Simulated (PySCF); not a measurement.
# C3H7Br (2-Bromopropane): the cost of one run

Computed with PySCF 2.14.0 and routines of our own; the level stands in each step. Atoms count from 0.

## (1) The system as given

11 atoms, charge 0, multiplicity 1; geometry from: GFN2-xTB.

## (2) Optimising the geometry at PBE0-D3(BJ)/def2-SVP

What the job is given:

```
{"job": {"xc": "PBE0", "basis": "def2-SVP", "d3": "d3bj", "grid": 1, "maxiter": 30, "shake": 0.01, "kind": "geom"}, "charge": 0, "multiplicity": 1}
C     -1.273550    -0.066650    -0.028430
C      0.091750     0.526360     0.148840
C      1.162280    -0.526870     0.067770
Br     0.456210     1.886060    -1.264920
H     -1.373750    -0.566030    -0.997360
H     -2.049840     0.749890    -0.006760
H     -1.495210    -0.753290     0.766070
H      0.182510     1.100740     1.078640
H      1.038360    -1.245210     0.895040
H      2.166270    -0.080670     0.194160
H      1.133090    -1.050170    -0.868720
```

The run is started by

```sh
$ OMP_NUM_THREADS=1 python heavy_run.py task.json out
```

The driver reads the jobs from task.json and runs them one after another.

Q: Estimate the wall time and peak memory of this first job on 1 thread of Intel Xeon Platinum 8375C at 2.90GHz, shared host.

About 18 s, with a peak of 0.46 GiB.
